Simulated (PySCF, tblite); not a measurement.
# C₄H₉ClGeO: geometry, infrared bands and NMR shifts

Wanted: the infrared bands and NMR shifts of C₄H₉ClGeO (`C=C[C@@H](Cl)[GeH2][O]C`), by calculation.

Programs: tblite 0.8.0 and PySCF 2.14.0, with density-fitted response routines of our own. Each step states its level of theory. These are calculated values for one molecule in the gas phase, unless marked as measured. Atoms are numbered from 0 throughout.

## Step 1: The molecule as given

16 atoms, charge 0, multiplicity 1; geometry from: force field or distance geometry start.

Bonds of the start (Å): C0–C1 1.34, C1–C2 1.51, C2–Cl3 1.79, C2–Ge4 1.94, Ge4–O5 1.79, O5–C6 1.40, C0–H7 1.08, C0–H8 1.09, C1–H9 1.08, C2–H10 1.10, Ge4–H11 1.55, Ge4–H12 1.55, C6–H13 1.12, C6–H14 1.11, C6–H15 1.12.

## Step 2: Geometry optimisation with GFN2-xTB

Job settings and geometry (Å):

```
{"job": {"kind": "relax", "xc": "GFN2-xTB", "basis": "xTB"}, "charge": 0, "multiplicity": 1}
C     -1.948100     0.415800     0.966600
C     -1.916900     0.228700    -0.363500
C     -0.796800    -0.570000    -0.991100
Cl    -1.243700    -0.970600    -2.679900
Ge     0.846200     0.468300    -1.010700
O      1.356000     0.863100     0.660400
C      1.984800    -0.271200     1.194800
H     -1.181200     0.020300     1.623100
H     -2.768200     0.979900     1.407000
H     -2.716500     0.625500    -0.964000
H     -0.645100    -1.515000    -0.439200
H      1.948800    -0.340900    -1.745200
H      0.596200     1.789400    -1.785200
H      2.903800    -0.539400     0.621500
H      2.293400    -0.039600     2.240500
H      1.279700    -1.135300     1.253600
```

The run is started by

```console
OMP_NUM_THREADS=1 python probes_run.py task.json out
```

This one command runs all jobs of the session in turn.

Output:

```text
step      E/eV     max force
  0    -643.49432    1.760
  1    -643.60921    1.155
  2    -643.66511    0.573
  3    -643.68481    0.413
  4    -643.70719    0.329
  5    -643.72286    0.326
  6    -643.73379    0.325
  7    -643.74286    0.247
  8    -643.75306    0.233
  9    -643.76125    0.196
 10    -643.76679    0.196
 11    -643.77145    0.189
 12    -643.77775    0.249
 13    -643.78683    0.322
 14    -643.79760    0.284
 15    -643.80679    0.214
 16    -643.81390    0.230
 17    -643.82018    0.233
 18    -643.82484    0.171
 19    -643.82783    0.141
 20    -643.83013    0.121
 21    -643.83256    0.162
 22    -643.83519    0.146
 23    -643.83743    0.159
 24    -643.83883    0.101
 25    -643.83973    0.084
 26    -643.84053    0.084
 27    -643.84132    0.087
 28    -643.84199    0.079
 29    -643.84248    0.045
 30    -643.84288    0.046
 31    -643.84330    0.051
 32    -643.84379    0.066
 33    -643.84431    0.058
 34    -643.84482    0.064
 35    -643.84528    0.058
 36    -643.84572    0.054
 37    -643.84616    0.052
 38    -643.84666    0.053
 39    -643.84725    0.061
 40    -643.84788    0.055
 41    -643.84852    0.082
 42    -643.84921    0.103
 43    -643.85002    0.103
 44    -643.85119    0.083
 45    -643.85281    0.099
 46    -643.85486    0.113
 47    -643.85667    0.114
 48    -643.85789    0.092
 49    -643.85848    0.129
 50    -643.86007    0.109
 51    -643.86129    0.076
 52    -643.86257    0.098
 53    -643.86345    0.113
 54    -643.86502    0.126
 55    -643.86674    0.150
 56    -643.86859    0.116
 57    -643.86979    0.088
 58    -643.87064    0.075
 59    -643.87127    0.062
 60    -643.87173    0.070
 61    -643.87209    0.045
 62    -643.87240    0.033
 63    -643.87257    0.030
 64    -643.87285    0.045
 65    -643.87316    0.054
 66    -643.87357    0.059
 67    -643.87395    0.046
 68    -643.87427    0.039
 69    -643.87458    0.060
 70    -643.87493    0.068
 71    -643.87525    0.057
 72    -643.87554    0.053
 73    -643.87582    0.047
 74    -643.87629    0.076
 75    -643.87688    0.094
 76    -643.87764    0.076
 77    -643.87825    0.069
 78    -643.87872    0.055
 79    -643.87916    0.065
 80    -643.87960    0.066
 81    -643.87992    0.045
 82    -643.88013    0.051
 83    -643.88033    0.037
 84    -643.88066    0.062
 85    -643.88121    0.072
 86    -643.88192    0.076
 87    -643.88267    0.067
 88    -643.88334    0.069
 89    -643.88397    0.084
 90    -643.88447    0.059
 91    -643.88483    0.043
 92    -643.88500    0.039
 93    -643.88523    0.047
 94    -643.88554    0.053
 95    -643.88600    0.056
 96    -643.88655    0.063
 97    -643.88717    0.053
 98    -643.88782    0.071
 99    -643.88816    0.096
100    -643.88898    0.133
101    -643.88954    0.097
102    -643.89016    0.039
103    -643.89052    0.045
104    -643.89093    0.040
105    -643.89137    0.059
106    -643.89182    0.070
107    -643.89227    0.073
108    -643.89269    0.050
109    -643.89226    0.149
110    -643.89340    0.050
111    -643.89374    0.036
112    -643.89448    0.035
113    -643.89485    0.063
114    -643.89521    0.051
115    -643.89552    0.057
116    -643.89580    0.040
117    -643.89600    0.058
118    -643.89622    0.041
119    -643.89634    0.025
120    -643.89646    0.021
121    -643.89654    0.029
122    -643.89667    0.033
123    -643.89675    0.024
124    -643.89680    0.024
125    -643.89684    0.019
126    -643.89689    0.020
127    -643.89696    0.022
128    -643.89703    0.019
129    -643.89709    0.020
130    -643.89715    0.021
131    -643.89722    0.022
132    -643.89730    0.022
133    -643.89738    0.019
134    -643.89745    0.019
135    -643.89751    0.021
136    -643.89759    0.025
137    -643.89768    0.026
138    -643.89775    0.020
139    -643.89779    0.013
140    -643.89782    0.016
141    -643.89784    0.013
142    -643.89786    0.008
```

Hardware: 1 thread of Arm Neoverse N1, shared host.

The steps of the relaxation: (not every step is listed)

| step | energy from step 0 (eV) | largest force (eV/Å) |
| --- | --- | --- |
| 0 | 0.0000 | 1.7597 |
| 1 | -0.1149 | 1.1550 |
| 2 | -0.1708 | 0.5729 |
| 3 | -0.1905 | 0.4131 |
| 4 | -0.2129 | 0.3286 |
| 5 | -0.2285 | 0.3260 |
| 6 | -0.2395 | 0.3251 |
| 7 | -0.2485 | 0.2468 |
| 8 | -0.2587 | 0.2329 |
| 20 | -0.3358 | 0.1208 |
| 32 | -0.3495 | 0.0660 |
| 44 | -0.3569 | 0.0831 |
| 56 | -0.3743 | 0.1159 |
| 68 | -0.3800 | 0.0387 |
| 80 | -0.3853 | 0.0660 |
| 92 | -0.3907 | 0.0393 |
| 104 | -0.3966 | 0.0395 |
| 116 | -0.4015 | 0.0402 |
| 128 | -0.4027 | 0.0189 |
| 137 | -0.4034 | 0.0257 |
| 138 | -0.4034 | 0.0202 |
| 139 | -0.4035 | 0.0131 |
| 140 | -0.4035 | 0.0160 |
| 141 | -0.4035 | 0.0133 |
| 142 | -0.4035 | 0.0077 |

Close pairs (by a distance rule), those that changed most:

| bond | before (Å) | after (Å) | change (Å) |
| --- | --- | --- | --- |
| C2–Ge4 | 1.944 | 2.015 | +0.071 |
| Ge4–H12 | 1.552 | 1.494 | -0.058 |
| Ge4–H11 | 1.552 | 1.516 | -0.037 |
| Ge4–O5 | 1.791 | 1.755 | -0.036 |
| C1–C2 | 1.512 | 1.478 | -0.034 |
| C6–H15 | 1.117 | 1.093 | -0.024 |
| C6–H14 | 1.115 | 1.091 | -0.024 |
| C6–H13 | 1.116 | 1.093 | -0.023 |

The next job starts from the end point, and lists it.

## Step 3: Vibrational analysis with GFN2-xTB

Job settings and geometry (Å):

```
{"job": {"kind": "ir", "xc": "GFN2-xTB", "basis": "xTB"}, "charge": 0, "multiplicity": 1}
C     -2.315112    -0.011563     0.968466
C     -1.792284     0.346148    -0.192164
C     -0.883852    -0.507705    -0.985497
Cl    -1.473050    -0.639743    -2.677323
Ge     0.939468     0.309692    -1.244985
O      1.708553     0.797487     0.255479
C      2.171359    -0.031397     1.298819
H     -2.133242    -0.983346     1.398425
H     -2.942693     0.653375     1.535595
H     -1.992249     1.323779    -0.612130
H     -0.850994    -1.524786    -0.593687
H      1.814768    -0.661427    -2.011524
H      0.839148     1.646447    -1.903865
H      2.870335    -0.787612     0.933256
H      2.688427     0.612144     2.012086
H      1.343820    -0.532547     1.807638
```

Output:

```text
mode    cm-1     km/mol
  1      28.5      0.53
  2      40.2      0.42
  3      69.6      1.69
  4      91.1      1.09
  5     113.2      5.46
  6     155.2      5.71
  7     188.7      1.15
  8     223.1     13.01
  9     255.3      4.62
 10     354.5      6.07
 11     447.7     64.14
 12     482.5    110.31
 13     541.7     66.05
 14     622.1     13.69
 15     670.7     90.25
 16     688.0    160.77
 17     732.0     37.65
 18     777.9    164.79
 19     888.0     13.54
 20     946.1      2.19
 21    1007.1     20.00
 22    1060.5    130.37
 23    1084.7     41.33
 24    1130.0      0.61
 25    1130.6      1.93
 26    1140.3      5.11
 27    1193.5      8.80
 28    1283.8      2.83
 29    1407.9      2.60
 30    1413.6      0.69
 31    1481.7      4.76
 32    1483.8      2.59
 33    1692.4      8.21
 34    1870.6    299.03
 35    2052.5    289.45
 36    2934.4     40.76
 37    2943.0      2.71
 38    2946.0     43.64
 39    2982.2     31.48
 40    3050.2     15.50
 41    3097.6     18.61
 42    3133.1     28.98
```

Hardware: 1 thread of Arm Neoverse N1, shared host.

Which atoms move in the most intense modes:

| cm⁻¹ | km/mol | atoms |
| --- | --- | --- |
| 482 | 110.3 | O5 56 %, Ge4 19 %, C6 11 % |
| 542 | 66.0 | C2 32 %, C1 14 %, H8 14 % |
| 671 | 90.2 | C2 32 %, H11 32 % |
| 688 | 160.8 | H12 60 %, H11 13 %, C2 12 % |
| 778 | 164.8 | H12 39 %, H11 39 %, C2 11 % |
| 1060 | 130.4 | O5 50 %, C6 45 % |
| 1871 | 299.0 | H11 95 % |
| 2052 | 289.4 | H12 95 % |

## Step 4: Shielding tensors: PBE0/pcSseg-1

Settings changed since step 3:

```diff
@@ -1,2 +1,2 @@
-{"job": {"kind": "ir", "xc": "GFN2-xTB", "basis": "xTB"}, "charge": 0, "multiplicity": 1}
+{"job": {"kind": "nmr", "xc": "PBE0", "basis": "pcSseg-1"}, "charge": 0, "multiplicity": 1}
 C     -2.315112    -0.011563     0.968466
```

With the program's defaults for keys left out, this is: GIAO PBE0/pcSseg-1 NMR shielding, non-relativistic, gas phase.

Output:

```text
coarse grid: 61880 points
cycle   1  E = -2769.1435300584  dE =  3.950e-02  |g| = 1.115e+00  |ddm| = 3.662e+00
cycle   2  E = -2768.8646731148  dE =  2.789e-01  |g| = 1.621e+00  |ddm| = 1.866e+00
cycle   3  E = -2769.2707105324  dE = -4.060e-01  |g| = 3.008e-01  |ddm| = 1.468e+00
cycle   4  E = -2769.2867415528  dE = -1.603e-02  |g| = 7.670e-02  |ddm| = 2.551e-01
cycle   5  E = -2769.2874172298  dE = -6.757e-04  |g| = 1.826e-02  |ddm| = 6.449e-02
cycle   6  E = -2769.2874744257  dE = -5.720e-05  |g| = 8.155e-03  |ddm| = 2.088e-02
cycle   7  E = -2769.2874897556  dE = -1.533e-05  |g| = 2.121e-03  |ddm| = 8.193e-03
cycle   8  E = -2769.2874908351  dE = -1.080e-06  |g| = 3.812e-04  |ddm| = 2.262e-03
final grid: 129176 points
cycle   9  E = -2769.2874895795  dE = -2.673e-08  |g| = 4.604e-04  |ddm| = 1.468e-03
cycle  10  E = -2769.2874895173  dE =  6.214e-08  |g| = 6.765e-04  |ddm| = 9.671e-04
cycle  11  E = -2769.2874896305  dE = -1.131e-07  |g| = 9.880e-05  |ddm| = 5.854e-04
cycle  12  E = -2769.2874896328  dE = -2.323e-09  |g| = 8.426e-06  |ddm| = 7.853e-05
cycle  13  E = -2769.2874896328  dE = -8.185e-12  |g| = 4.199e-06  |ddm| = 1.208e-05
converged SCF energy = -2769.2874896328

GIAO shielding tensors (ppm)
atom      isotropic    diamagn.    paramagn.     s11        s22        s33       span
  0 C       64.949     254.313    -189.364    -45.940     80.253    160.534    206.474
  1 C       39.696     255.816    -216.120    -80.047     52.783    146.353    226.400
  2 C      132.597     248.486    -115.889    108.418    135.533    153.840     45.422
  3 Cl     843.734    1146.386    -302.653    655.562    799.091   1076.548    420.985
  4 Ge    1377.366    2755.442   -1378.076   1286.044   1328.100   1517.954    231.910
  5 O      318.139     401.275     -83.136    248.815    333.856    371.746    122.931
  6 C      129.241     243.579    -114.337    101.024    101.904    184.796     83.772
  7 H       26.140      31.808      -5.667     22.113     25.492     30.816      8.702
  8 H       26.268      29.194      -2.926     23.169     25.146     30.489      7.319
  9 H       25.490      31.422      -5.933     22.671     24.478     29.320      6.648
 10 H       27.575      31.917      -4.343     23.814     26.694     32.217      8.404
 11 H       26.723      28.905      -2.182     20.019     22.632     37.519     17.500
 12 H       27.250      29.401      -2.150     20.195     23.421     38.135     17.941
 13 H       28.077      28.973      -0.896     24.110     25.245     34.875     10.764
 14 H       27.665      28.193      -0.529     23.269     24.849     34.876     11.607
 15 H       28.034      31.555      -3.521     22.778     26.844     34.479     11.701
```

Run time: 79 s. Hardware: 1 thread of Arm Neoverse N1, shared host; peak memory 1 GiB.

The references, computed at this level on geometries of the same kind, shield at (ppm): ¹H TMS 31.72, ¹³C TMS 186.9, ¹⁷O H2O 336.1, ⁷³Ge GeMe4 1331, ³⁵Cl HCl 950. Their shielding less the atom's gives the shift. The references are single molecules in the gas phase, so shifts against H2O, NH3, PH3, H3PO4 or CFCl3 are not on the usual liquid scales and can be off by tens of ppm. Atoms listed in one row are averaged.

| atoms | environment | σ (ppm) | δ (ppm) |
| --- | --- | --- | --- |
| C1 | alkene CH | 39.7 | 147.2 |
| C0 | terminal =CH2 carbon | 64.9 | 122.0 |
| C6 | methyl carbon bonded to O | 129.2 | 57.7 |
| C2 | allylic sp3 CH bonded to Cl and Ge | 132.6 | 54.3 |
| H9 | hydrogen on an alkene CH | 25.49 | 6.23 |
| H7 | hydrogen on a terminal =CH2 carbon | 26.14 | 5.58 |
| H8 | hydrogen on a terminal =CH2 carbon | 26.27 | 5.45 |
| H11 | hydrogen on a germanium bonded to C, O | 26.72 | 4.99 |
| H12 | hydrogen on a germanium bonded to C, O | 27.25 | 4.47 |
| H10 | hydrogen on an allylic sp3 CH bonded to Cl and Ge | 27.57 | 4.14 |
| H13, H14, H15 | hydrogen on a methyl carbon bonded to O | 27.93 | 3.79 |
| Cl3 | chlorine bonded to C | 844 | 106 |
| Ge4 | germanium bonded to C, O, 2 H | 1377 | -46 |
| O5 | oxygen bonded to C, Ge | 318.1 | 17.9 |

Charges from the same density, by scheme (e):

| atoms | Mulliken | IAO | Hirshfeld | ESP fit |
| --- | --- | --- | --- | --- |
| C0 | -0.13 | -0.31 | -0.09 | -0.43 |
| C1 | -0.11 | -0.13 | -0.05 | 0.05 |
| C2 | -0.51 | -0.34 | -0.07 | -0.42 |
| Cl3 | -0.10 | -0.10 | -0.06 | -0.12 |
| Ge4 | 0.77 | 0.86 | 0.40 | 0.49 |
| O5 | -0.73 | -0.61 | -0.25 | -0.38 |
| C6 | 0.00 | -0.20 | -0.05 | -0.11 |

Mayer bond orders: C0–C1 1.96, C1–C2 0.95, C2–Cl3 0.95, C2–Ge4 0.77, Ge4–O5 0.85, O5–C6 0.91.

The fields below are evaluated on a grid from the run's orbitals.

Frontier orbitals at PBE0/pcSseg-1, with the share of their density that lies nearest to each atom:

| orbital | energy (eV) | lies on |
| --- | --- | --- |
| HOMO | -7.34 | O5 19 %; C0, C2 about 15 % each; Cl3 16 % |
| LUMO | -0.50 | C0, C1 about 22 % each; Cl3 14 %; C2 10 % |

ELF in a plane through or near 6 of the atoms.

Ten even steps from '0' (0.00) to '9' (1.00):
```
0000000000000000000000000000
0000000000000000000000000000
0000000000000000000000000000
0000000000000000000000000000
0000000002210000123100000000
0000000069993001799830000000
0000000189997001899962000000
0000035479995000589864200000
0002799975520000002455410000
0004999972000011111355410000
0001599610001255565211000000
0000011000123573324100000000
0000000025643476576543100000
0000000699996212662587510000
0000001999998204737488510000
0000000699997006984676300000
0000000179982005888642100000
0000000000100002443100000000
0000000000000000010000000000
0000000000000000000000000000
```
The map spans 11.2 Å across and 9.9 Å up, centred on the molecule. Atoms in the plane (x, y in Å): C2 (1.0, -0.8), Cl3 (1.9, -2.4), H7 (1.9, 1.8), H11 (-1.5, -2.3), H13 (-3.0, 0.5), H15 (-1.6, 1.6).

On the surface of density 0.002 e/bohr³ the electrostatic potential runs from -1.39 V near O5 to 1.20 V near H10.

## Step 5: Outcome

| quantity | value |
| --- | --- |
| strongest single infrared mode (GFN2-xTB) | 1871 cm⁻¹, 299 km/mol |
| zero-point energy (GFN2-xTB) | 71.2 kcal/mol |
| ¹³C shifts against TMS (PBE0/pcSseg-1) | 147.2, 122.0, 57.7, 54.3 ppm |
| ¹H shifts against TMS (PBE0/pcSseg-1, means over atoms taken as alike) | 6.23, 5.58, 5.45, 4.99, 4.47, 4.14, 3.79 ppm |
| ³⁵Cl shifts against HCl (PBE0/pcSseg-1) | 106 ppm |
| ⁷³Ge shifts against GeMe4 (PBE0/pcSseg-1) | -46 ppm |
| ¹⁷O shifts against H2O (PBE0/pcSseg-1) | 17.9 ppm |
| surface potential, least and greatest | -1.39 V and 1.20 V |

Relaxing lowered the energy by 0.404 eV in 142 steps; the close pair that moved most is C2–Ge4, from 1.944 to 2.015 Å. All 42 modes are real, so the xTB geometry is a minimum. The strongest single mode, at 1871 cm⁻¹, moves mainly H11. GFN2-xTB is a fitted tight-binding method: band positions and strengths are rough. Its intensities can rank the bands wrongly. The most deshielded carbon is C1 (alkene CH), at 147.2 ppm: the olefinic region. H9 (hydrogen on an alkene CH) lies farthest downfield among hydrogen, at 6.23 ppm; olefinic region. At PBE0/pcSseg-1: Shielding is most anisotropic at Cl3 (span 421 ppm, paramagnetic term -303 ppm). At PBE0/pcSseg-1, counted by nearest atom on the grid, the HOMO lies on O5 19 %; C0, C2 about 15 % each, the LUMO on C0, C1 about 22 % each; Cl3 14 %. Spin-orbit coupling is left out, which matters for shieldings and couplings at and beside the heavy atoms.
